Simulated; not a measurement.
# ScGa2N3: from a guess to a relaxed structure, part 2 of 2

Where does this trial cell of ScGa2N3 go when cell and atoms are let free?

DFT PBE, scalar-relativistic, plane waves, PAW.

### Step 4. Full relaxation

The end of the coarse run is made exact in the group found at a tolerance of 0.06 Å and reduced to its primitive cell.

input.yaml reads:

```yaml
crystal:
  lattice:
    - [-1.6513118934, 1.6513118934, 7.0012415439]
    - [1.6513118934, -1.6513118934, 7.0012415439]
    - [1.6513118934, 1.6513118934, -7.0012415439]
  atoms:
    - { symbol: Sc, position: [0.0, 0.0, 0.0] }
    - { symbol: Ga, position: [0.3294026999, 0.3294026999, 0.0] }
    - { symbol: Ga, position: [0.6705973001, 0.6705973001, 0.0] }
    - { symbol: "N", position: [0.4092541107, 0.9092541107, 0.5] }
    - { symbol: "N", position: [0.75, 0.25, 0.5] }
    - { symbol: "N", position: [0.0907458893, 0.5907458893, 0.5] }
basis:
  ecutwfc: 420
kpoints:
  mp_grid: { grid: [12, 12, 12] }
hamiltonian:
  xc: pbe
scf:
  occupations: { method: gaussian, width: 0.02 }
output:
  forces: true
  stress: true
  eigenvalues: true
relax:
  adjacent_minimum: "off"
  f_tol: 0.01
  max_steps: 80
  cell: { stress_tol: 0.05 }
```

Run with:

```sh
$ dft run input.yaml --threads 1 --pin off --max-ram 2560MiB --backend cpu --events-out ev --progress --plain --runs-dir out
```

What it wrote:

```text
Warning: RAYON_NUM_THREADS=1 ignored (pool sized by the plan → 1); use --threads N
basis.fft_grid_basis auto: the FFT boxes are laid along the combinations [[1, 0, 1], [0, 1, 1], [0, 0, 1]] of the cell's own vectors, 3.303, 3.303 and 7.380 Å long. The dense box has 24×24×50 points. Along the cell's own vectors, as sized, it would have 50×50×50, 4.34 times as many. Of the 8 symmetry operations that the crystal satisfies within crystal.symmetry.tolerance (time reversal apart; of a slab, those that keep its plane) the dense box along the cell's own vectors carries 8, and the one as laid loses 6 of those. basis.fft_grid_basis: typed keeps the cell's own vectors: state it where this run's energies or levels are differenced outside the engine with another run's, or held beside a run that keeps those vectors.
Engine: dft, x86_64-unknown-linux-gnu
Pseudopotentials: kind: paw
Pseudopotential: Sc, paw, valence charge 11, recommended cutoff 420 eV (normal), Sc.paw
Pseudopotential: Ga, paw, valence charge 13, recommended cutoff 420 eV (normal), Ga.paw
Pseudopotential: N, paw, valence charge 5, recommended cutoff 420 eV (normal), N.paw
Functional definition: PBE
  parameter kappa = 0.804
  parameter beta = 0.06672455060314922
  exchange = pbe_x(kappa = kappa, mu = beta*pi^2/3)
  correlation = pbe_c(beta = beta)
Crystal: 6 atoms, lattice volume = 76.365 Å³
Basis set: ecut = 420 eV, 1531 PW (Γ), FFT grids on a1+a3, a2+a3, a3, exchange–correlation on 48×48×100 points (8 copies of the dense FFT grid, shifted against one another)
Bands: 32, of which v1, the nominal top of the filled ones, is band 26 counted from 1 (25 counted from 0)
Symmetry: 8 space group operations
Space group: I-4m2 (ITA 119), of the structure as read, at distance tolerance 4.2e-5 Å
k-points: 163 of 1728 (time reversal used)
Non-local potential: Sc, projectors of the file, l = 0: 3, l = 1: 2, l = 2: 3, l = 3: 1
Non-local potential: Ga, projectors of the file, l = 0: 2, l = 1: 2, l = 2: 3, l = 3: 1
Non-local potential: N, projectors of the file, l = 0: 2, l = 1: 2, l = 2: 1
PAW form: soft (Blöchl's): semilocal exchange-correlation on the pseudo side does not see the compensation charge
PAW one-centre angular grid: Sc, 590 points (default); XC on 64 Gauss nodes
PAW one-centre angular grid: Ga, 590 points (default); XC on 64 Gauss nodes
PAW one-centre angular grid: N, 110 points (default); XC on 64 Gauss nodes
Initial density: superposition of atomic densities (neutral atoms: chi_scale 0, normalization atom), corrected by the library's trained network
Initial wavefunctions: pseudopotential atomic-orbital guess
Functional: x = pbe(κ = 0.804, μ = 0.2195149727645171), c = pbe(β = 0.06672455060314922)
SCF iter   1: F=—  HF=-10858.482385 eV  |F-HF|=—  |Δ(HF+E_count)|=         —  Δρ=2.90e-3  dr2=1.16e-2  ethr=1.77e-3  ⟨swp⟩=6.6  Hψ=22883  notcnv=0
preconditioner: auto → Resta (q_TF=auto, 2.559 Å⁻¹)  ε∞=4.7  [insulator: Δε(μ)=1.762 eV  Ē_g=15.726 eV  σ=0.020 eV  W_gap=1.00  n_scr=20 (ndim 8)  ℏωp=30.0 eV  f_vac=0.000  D(μ)=0.00/eV (n_scr^D=0)  ε∞_Penn≈4.7]
SCF iter   2: F=—  HF=-10858.480526 eV  |F-HF|=—  |Δ(HF+E_count)|=   1.86e-3  Δρ=1.23e-3  dr2=9.27e-4  ethr=2.24e-5  ⟨swp⟩=2.0  Hψ=7855  notcnv=0  defer=223
SCF iter   3: F=—  HF=-10858.480622 eV  |F-HF|=—  |Δ(HF+E_count)|=   9.56e-5  Δρ=5.90e-4  dr2=2.06e-4  ethr=1.78e-6  ⟨swp⟩=2.0  Hψ=6521  notcnv=0  defer=223
SCF iter   4: F=—  HF=-10858.480717 eV  |F-HF|=—  |Δ(HF+E_count)|=   9.58e-5  Δρ=1.82e-4  dr2=2.13e-5  ethr=3.96e-7  ⟨swp⟩=2.0  Hψ=6460  notcnv=0  defer=223
SCF iter   5: F=—  HF=-10858.480762 eV  |F-HF|=—  |Δ(HF+E_count)|=   4.46e-5  Δρ=7.86e-5  dr2=4.64e-6  ethr=4.10e-8  ⟨swp⟩=2.0  Hψ=7158  notcnv=0  defer=223
SCF iter   6: F=—  HF=-10858.480763 eV  |F-HF|=—  |Δ(HF+E_count)|=   1.25e-6  Δρ=2.26e-5  dr2=3.68e-7  ethr=8.93e-9  ⟨swp⟩=2.0  Hψ=8572  notcnv=0  defer=223
SCF iter   7: F=-10858.480764 eV  HF=-10858.480764 eV  |F-HF|=1.46e-8  |Δ(HF+E_count)|=   3.14e-7  Δρ=5.64e-6  dr2=2.43e-8  ethr=1.92e-10  ⟨swp⟩=8.0  Hψ=20686  notcnv=0
SCF 1 converged in 7 iterations: F = -10858.480764 eV  dr2 = 2.43e-8
relax step   1: F+E_penalty+E_count = -10858.48076359 eV  Δ(F+E_penalty+E_count) = +0.000e0 eV  max|allowed force component| = 1.108e-2 eV/Å  Δτ_max = 0.0000 Å  P = -0.354 GPa  Ω = 76.365 Å³  (7 SCF iters, dr2 threshold 1.00e-7 eV, accepted)
Crystal: 6 atoms, lattice volume = 76.243 Å³
Basis set: ecut = 420 eV, 1523 PW (Γ), FFT grids on a1+a3, a2+a3, a3, exchange–correlation on 48×48×100 points (8 copies of the dense FFT grid, shifted against one another)
Initial density: handed on by an earlier stage of this run
Initial wavefunctions: those handed on with the density
iter 1 solved again at ethr=2.08e-7 eV; its pass at ethr=3.10e-3 eV (dr2=1.08e-4 eV) is discarded
SCF iter   1: F=—  HF=-10858.481254 eV  |F-HF|=—  |Δ(HF+E_count)|=         —  Δρ=2.72e-4  dr2=1.09e-4  ethr=2.08e-7  ⟨swp⟩=2.4  Hψ=23721  notcnv=0
preconditioner: auto → Resta (q_TF=auto, 2.560 Å⁻¹)  ε∞=4.7  [insulator: Δε(μ)=1.761 eV  Ē_g=15.694 eV  σ=0.020 eV  W_gap=1.00  n_scr=20 (ndim 8)  ℏωp=30.1 eV  f_vac=0.000  D(μ)=0.00/eV (n_scr^D=0)  ε∞_Penn≈4.7]
SCF iter   2: F=—  HF=-10858.481260 eV  |F-HF|=—  |Δ(HF+E_count)|=   5.73e-6  Δρ=8.74e-5  dr2=1.37e-5  ethr=2.08e-7  ⟨swp⟩=2.0  Hψ=6682  notcnv=0
SCF iter   3: F=—  HF=-10858.481257 eV  |F-HF|=—  |Δ(HF+E_count)|=   2.38e-6  Δρ=4.29e-5  dr2=1.67e-6  ethr=2.64e-8  ⟨swp⟩=2.0  Hψ=6452  notcnv=0
SCF iter   4: F=-10858.481257 eV  HF=-10858.481257 eV  |F-HF|=9.47e-8  |Δ(HF+E_count)|=   6.16e-8  Δρ=1.98e-5  dr2=2.53e-7  ethr=6.13e-10  ⟨swp⟩=5.9  Hψ=21257  notcnv=0
SCF 2 converged in 4 iterations: F = -10858.481257 eV  dr2 = 2.53e-7
relax step   2: F+E_penalty+E_count = -10858.48125716 eV  Δ(F+E_penalty+E_count) = -4.936e-4 eV  max|allowed force component| = 4.791e-3 eV/Å  Δτ_max = 0.0007 Å  P = -0.092 GPa  Ω = 76.243 Å³  energy of the carried Pulay correction = +3.207e-4 eV  (4 SCF iters, dr2 threshold 3.19e-7 eV, accepted)
Crystal: 6 atoms, lattice volume = 76.198 Å³
iter 1 solved again at ethr=2.65e-8 eV; its pass at ethr=3.10e-3 eV (dr2=1.38e-5 eV) is discarded
SCF iter   1: F=—  HF=-10858.481362 eV  |F-HF|=—  |Δ(HF+E_count)|=         —  Δρ=1.23e-4  dr2=1.35e-5  ethr=2.65e-8  ⟨swp⟩=2.5  Hψ=24130  notcnv=0
preconditioner: auto → Resta (q_TF=auto, 2.560 Å⁻¹)  ε∞=4.7  [insulator: Δε(μ)=1.763 eV  Ē_g=15.699 eV  σ=0.020 eV  W_gap=1.00  n_scr=20 (ndim 8)  ℏωp=30.1 eV  f_vac=0.000  D(μ)=0.00/eV (n_scr^D=0)  ε∞_Penn≈4.7]
SCF iter   2: F=—  HF=-10858.481391 eV  |F-HF|=—  |Δ(HF+E_count)|=   2.82e-5  Δρ=4.30e-5  dr2=1.54e-6  ethr=2.59e-8  ⟨swp⟩=2.0  Hψ=6813  notcnv=0
SCF iter   3: F=—  HF=-10858.481391 eV  |F-HF|=—  |Δ(HF+E_count)|=   5.12e-9  Δρ=2.40e-5  dr2=4.79e-7  ethr=2.96e-9  ⟨swp⟩=1.9  Hψ=5761  notcnv=0
SCF iter   4: F=—  HF=-10858.481391 eV  |F-HF|=—  |Δ(HF+E_count)|=   1.24e-7  Δρ=7.89e-6  dr2=5.15e-8  ethr=9.22e-10  ⟨swp⟩=2.0  Hψ=6677  notcnv=0
SCF iter   5: F=-10858.481391 eV  HF=-10858.481391 eV  |F-HF|=9.19e-9  |Δ(HF+E_count)|=   2.01e-8  Δρ=4.25e-6  dr2=1.39e-8  ethr=4.26e-11  ⟨swp⟩=4.0  Hψ=17847  notcnv=0
SCF 3 converged in 5 iterations: F = -10858.481391 eV  dr2 = 1.39e-8
relax step   3: F+E_penalty+E_count = -10858.48139086 eV  Δ(F+E_penalty+E_count) = -1.337e-4 eV  max|allowed force component| = 1.037e-3 eV/Å  Δτ_max = 0.0004 Å  P = -0.001 GPa  Ω = 76.198 Å³  energy of the carried Pulay correction = +4.389e-4 eV  (5 SCF iters, dr2 threshold 2.22e-8 eV, accepted)
Initial wavefunctions: pseudopotential atomic-orbital guess (no wavefunctions were taken with the density)
iter 1 solved again at ethr=4.34e-8 eV; its pass at ethr=3.10e-3 eV (dr2=2.26e-5 eV) is discarded
SCF iter   1: F=—  HF=-10858.480974 eV  |F-HF|=—  |Δ(HF+E_count)|=         —  Δρ=1.12e-5  dr2=2.85e-8  ethr=4.34e-8  ⟨swp⟩=3.0  Hψ=33869  notcnv=0
preconditioner: auto → Resta (q_TF=auto, 2.560 Å⁻¹)  ε∞=4.7  [insulator: Δε(μ)=1.762 eV  Ē_g=15.699 eV  σ=0.020 eV  W_gap=1.00  n_scr=20 (ndim 8)  ℏωp=30.1 eV  f_vac=0.000  D(μ)=0.00/eV (n_scr^D=0)  ε∞_Penn≈4.7]
SCF iter   2: F=—  HF=-10858.481005 eV  |F-HF|=—  |Δ(HF+E_count)|=   3.06e-5  Δρ=5.71e-6  dr2=6.49e-9  ethr=5.49e-11  ⟨swp⟩=2.1  Hψ=9464  notcnv=0
SCF iter   3: F=—  HF=-10858.481005 eV  |F-HF|=—  |Δ(HF+E_count)|=   9.22e-9  Δρ=2.68e-6  dr2=1.36e-9  ethr=1.25e-11  ⟨swp⟩=2.0  Hψ=6568  notcnv=0
SCF iter   4: F=—  HF=-10858.481005 eV  |F-HF|=—  |Δ(HF+E_count)|=   2.76e-9  Δρ=3.92e-7  dr2=8.85e-11  ethr=2.61e-12  ⟨swp⟩=2.0  Hψ=8802  notcnv=0
SCF iter   5: F=-10858.481005 eV  HF=-10858.481005 eV  |F-HF|=5.46e-12  |Δ(HF+E_count)|=  1.64e-11  Δρ=1.72e-7  dr2=2.70e-11  ethr=1.00e-12  ⟨swp⟩=4.1  Hψ=18013  notcnv=0
SCF 4 converged in 5 iterations: F = -10858.481005 eV  dr2 = 2.70e-11
relax step   4: F+E_penalty+E_count = -10858.48100484 eV  Δ(F+E_penalty+E_count) = +3.860e-4 eV  max|allowed force component| = 9.975e-4 eV/Å  Δτ_max = 0.0000 Å  P = -0.009 GPa  Ω = 76.198 Å³  stress off target by 1.04e-2 GPa  SCF on the basis re-selected at this cell (its energy is not comparable with the rows above)  (5 SCF iters)
basis re-selected at this cell: Δ(F+E_penalty+E_count) = +3.860e-4 eV, ΔP = -0.008 GPa vs the last step (what re-selecting the basis moved, of the pressure what is left beyond the Pulay correction that the steps carried, after the strain that the cell walked since its last selection, with what the two solves' SCF thresholds leave and, on support functions, any second-order correction that the steps lacked; it is no measure of the basis error at this ecutwfc). This SCF's stress stands 1.04e-2 GPa from its target on what of the cell is left free (relax.cell.stress_tol is 5.00e-2 GPa) and its largest allowed force component is 9.98e-4 eV/Å (relax.f_tol is 1.00e-2 eV/Å): within both
SCF converged after 5 iterations
Free energy (F): -10858.481005 eV
Harris-Foulkes:  -10858.481005 eV  (|F-HF|=5.46e-12)
Internal energy: -10858.481005 eV  (E = F + TS)
E sigma→0 (E₀):  -10858.481005 eV
Fermi energy:    9.691657 eV
--- Per-component energies (eV) ---
  E_band       = -176.409021
  E_kinetic    = 885.745593
  E_local      = -5099.234601  (includes V_loc(G=0)·N_el)
  E_nonlocal   = 1075.338243
  E_hartree    = 2223.210922
  E_xc         = -422.509848
  E_vxc        = -474.445292  (∫ρ·V_xc dr)
  E_paw        = -5323.400712  (= ΣΔE_a)
  E_vpaw       = -1010.234734  (= ΣTr[D̂ρ^β])
  E_aug_tail   = 0.000139  (compensation charges beyond the density's cutoff)
  E_ewald      = -4197.630740
  E_smearing   = -0.000000  (= −TS)
  E_closure    = -0.000000  (closes the sum)
  Σ components = -10858.481005   (vs F -10858.481005, Δ=0.00e0)
--- Forces (eV/Å), atoms counted from 1 ---
  atom   1  Sc    -0.00000000     0.00000000    -0.00000000
  atom   2  Ga    -0.00000000     0.00000000     0.00099753
  atom   3  Ga     0.00000000    -0.00000000    -0.00099753
  atom   4  N      0.00000000     0.00000000    -0.00091538
  atom   5  N      0.00000000     0.00000000    -0.00000000
  atom   6  N      0.00000000     0.00000000     0.00091538
  max |Σ_I F_I| component: 9.71e-17 eV/Å
--- Stress (GPa, compression-positive) ---
       -0.010415       0.000000       0.000000
        0.000000      -0.010415       0.000000
        0.000000       0.000000      -0.007082
  P = ⅓ Tr σ = -0.0093 GPa (-0.093 kbar)
--- Band table (eV; the first three rows and the last of 163) ---
  k-point 0: bands = ["-38.5244", "-17.2598", "-17.1602", "-17.1602", "-6.0828", "-5.2866", "-5.0078", "-4.4927", "-4.4927", "-4.4326", "-4.3616", "-4.3616", "-4.3211", "-4.2508", "-4.2118", "-3.4940", "-2.7607", "4.1881", "5.7772", "6.5247", "6.5247", "8.0277", "8.0277", "8.2219", "8.3017", "8.3017", "10.5727", "12.5784", "12.6728", "13.8471", "13.9497", "14.9727"]
  k-point 1: bands = ["-38.5214", "-17.2571", "-17.1799", "-17.1731", "-6.0306", "-5.2545", "-5.0083", "-4.4868", "-4.4503", "-4.4268", "-4.3794", "-4.3570", "-4.3182", "-4.2518", "-4.2185", "-3.4222", "-2.6998", "4.1507", "5.5118", "6.3682", "6.5599", "7.6279", "7.7973", "8.0383", "8.1138", "8.4154", "11.2490", "12.8405", "12.9914", "13.8254", "13.8945", "15.0469"]
  k-point 2: bands = ["-38.5133", "-17.2633", "-17.2323", "-17.1950", "-5.9153", "-5.1739", "-5.0106", "-4.4669", "-4.4125", "-4.4120", "-4.3408", "-4.3158", "-4.3078", "-4.2372", "-4.2226", "-3.2256", "-2.5662", "4.0212", "5.0421", "6.0118", "6.0658", "7.1683", "7.4353", "7.8399", "7.8561", "8.5429", "12.2650", "12.9740", "13.4431", "13.6965", "14.4330", "15.3812"]
  k-point 162: bands = ["-38.5244", "-17.2600", "-17.1601", "-17.1601", "-6.0333", "-5.2206", "-5.0558", "-4.4918", "-4.4918", "-4.4345", "-4.3627", "-4.3627", "-4.3059", "-4.2507", "-4.2118", "-3.8842", "-2.4122", "4.2151", "5.9021", "6.7851", "6.7851", "7.2985", "7.2985", "7.5658", "8.8105", "8.8105", "11.3176", "12.5119", "12.6774", "13.3791", "13.9497", "15.8875"]
--- Relaxed structure (3 steps of the walk, 3 accepted, 1 SCFs on fresh bases) ---
  F+E_penalty+E_count = -10858.48100484 eV   max|allowed force component| = 9.975e-4 eV/Å   (the final SCF, on the basis selected at the relaxed cell)
  cell:  # Å, volume = 76.1984 Å³
    - [-1.6501138320421884, 1.6501138320421884, 6.996136315151129]
    - [1.6501138320421884, -1.6501138320421884, 6.996136315151129]
    - [1.6501138320421884, 1.6501138320421884, -6.996136315151129]
  atoms:
    - { symbol: Sc, position: [1.2904879866511715e-21, 1.2904879866509122e-21, -1.9742129343072827e-34] }
    - { symbol: Ga, position: [0.3294022775310295, 0.3294022775310295, -5.609627903561476e-20] }
    - { symbol: Ga, position: [0.6705977224689702, 0.6705977224689702, -1.1435179162294059e-19] }
    - { symbol: N, position: [0.4092777514885753, 0.9092777514885753, 0.5] }
    - { symbol: N, position: [0.75, 0.25, 0.5] }
    - { symbol: N, position: [0.09072224851142471, 0.5907222485114247, 0.49999999999999994] }
```

It took 4.4 min on 1 thread of Intel Xeon at 2.50GHz (Skylake/Cascade Lake), shared host; peak memory 0.61 GiB.

Step by step:

| step | energy from step 1 (eV/cell) | largest force component (eV/Å) | pressure (GPa) | volume (Å³) |
| --- | --- | --- | --- | --- |
| 1 | 0.0000 | 0.0111 | -0.35 | 76.36 |
| 2 | -0.0005 | 0.0048 | -0.09 | 76.24 |
| 3 | -0.0006 | 0.0010 | 0.00 | 76.20 |
| 4 | -0.0002 | 0.0010 | -0.01 | 76.20 |

Step 1 is the start. Step 4 repeats the geometry before it on a plane-wave basis chosen anew for that cell, so its energy need not be comparable with the rows above.

Lengths and angles in the start's conventional setting:

|  | before | after | change |
| --- | --- | --- | --- |
| a (Å) | 3.303 | 3.300 | -0.1 % |
| b (Å) | 3.303 | 3.300 | -0.1 % |
| c (Å) | 14.002 | 13.992 | -0.1 % |
| volume (Å³/atom) | 12.73 | 12.70 | -0.2 % |
| shortest distance (Å) | 1.991 | 1.989 | -0.1 % |
| space group (0.01 Å) | I-4m2 | I-4m2 | same |

Forces and stress were held to the start's 8 operations: a distortion of lower symmetry was not tested.

### Step 5. Variant: n_extra_bands 16, mixing.algorithm broyden, mixing.beta 0.2, mixing.ndim 4

input.yaml reads:

```yaml
crystal:
  lattice:
    - [-1.650113832, 1.650113832, 6.9961363152]
    - [1.650113832, -1.650113832, 6.9961363152]
    - [1.650113832, 1.650113832, -6.9961363152]
  atoms:
    - { symbol: Sc, position: [0.0, 0.0, 0.0] }
    - { symbol: Ga, position: [0.3294022775, 0.3294022775, 0.0] }
    - { symbol: Ga, position: [0.6705977225, 0.6705977225, 0.0] }
    - { symbol: "N", position: [0.4092777515, 0.9092777515, 0.5] }
    - { symbol: "N", position: [0.75, 0.25, 0.5] }
    - { symbol: "N", position: [0.0907222485, 0.5907222485, 0.5] }
basis:
  ecutwfc: 420
kpoints:
  mp_grid: { grid: [12, 12, 12] }
hamiltonian:
  xc: pbe
scf:
  occupations: { method: gaussian, width: 0.02 }
  n_extra_bands: 16
  mixing: { algorithm: broyden, beta: 0.2, ndim: 4 }
output:
  forces: true
  eigenvalues: true
  stress: true
```

Run with:

```sh
$ dft run input.yaml --threads 1 --pin off --max-ram 2560MiB --backend cpu --events-out ev --progress --plain --runs-dir out
```

What it wrote, cut to the lines that bear on the results:

```text
Warning: RAYON_NUM_THREADS=1 ignored (pool sized by the plan → 1); use --threads N
[...]
scf.n_extra_bands = 16 over 26 filled bands (N_el = 52.0): the run solves 42 bands
[...]
[... 5 set-up lines as earlier in the session ...]
[...]
Crystal: 6 atoms, lattice volume = 76.198 Å³
Basis set: ecut = 420 eV, 1523 PW (Γ), FFT grids on a1+a3, a2+a3, a3, exchange–correlation on 48×48×100 points (8 copies of the dense FFT grid, shifted against one another)
Bands: 42, of which v1, the nominal top of the filled ones, is band 26 counted from 1 (25 counted from 0)
[... 1 set-up line as earlier in the session ...]
[...]
SCF converged after 9 iterations
Stability not checked: this state was not tested for a lower state beside it, because the mixer in use, unlike msr1, does not test its closes by its own steps (another_mixer; see scf.mixing.algorithm and scf.lower_state_search)
Free energy (F): -10858.481005 eV
[...]
E sigma→0 (E₀):  -10858.481005 eV
Fermi energy:    9.691621 eV
[...]
--- Forces (eV/Å), atoms counted from 1 ---
  atom   1  Sc     0.00000000     0.00000000     0.00000000
  atom   2  Ga     0.00000000    -0.00000000     0.00100281
  atom   3  Ga     0.00000000     0.00000000    -0.00100281
  atom   4  N     -0.00000000    -0.00000000    -0.00096309
  atom   5  N     -0.00000000     0.00000000     0.00000000
  atom   6  N     -0.00000000     0.00000000     0.00096309
[...]
--- Stress (GPa, compression-positive) ---
       -0.010554      -0.000000       0.000000
       -0.000000      -0.010554      -0.000000
        0.000000      -0.000000      -0.007457
  P = ⅓ Tr σ = -0.0095 GPa (-0.095 kbar)
--- Band table (eV; the first three rows and the last of 163) ---
[...]
```

It took 83 s on 1 thread of Intel Xeon at 2.50GHz (Skylake/Cascade Lake), shared host; peak memory 0.65 GiB.

```
    run     ending  energy change  pressure (GPa)  gap (eV)  force (eV/Å)  cycles     time
 step 4  converged              0             0.0      1.76          0.00       -  4.4 min
variant  converged   0.0 meV/atom             0.0      1.76          0.00       9     83 s
```

With the changed band count and mixing the energy agrees within 0.5 meV/atom.

### Step 6. Outcome

This closing draws on all 2 parts. Changes of volume or cell count from the first structure of part 1.

```
                                                              quantity                                                                       value
                                symmetry at the end (tolerance 0.02 Å)                                                 space group I-4m2 (No. 119)
                                                     conventional cell  a = 3.300 Å, b = 3.300 Å, c = 13.992 Å, α = 90.00°, β = 90.00°, γ = 90.00°
                                                                volume                                                               12.70 Å³/atom
energy over the elements (uncorrected; H, N, O, F and Cl as molecules)                                                               -0.77 eV/atom
                                                       gap on the mesh                                                                     1.76 eV
```

What this shows: The space group I-4m2 (No. 119) is kept, and the volume per atom shrinks by 11.8 % from the first guess. It lies below the elements, which doesn't yet make it stable: competing phases were not computed in this session. No finished test with a distortion of lower symmetry is shown, so the end may be a saddle point.
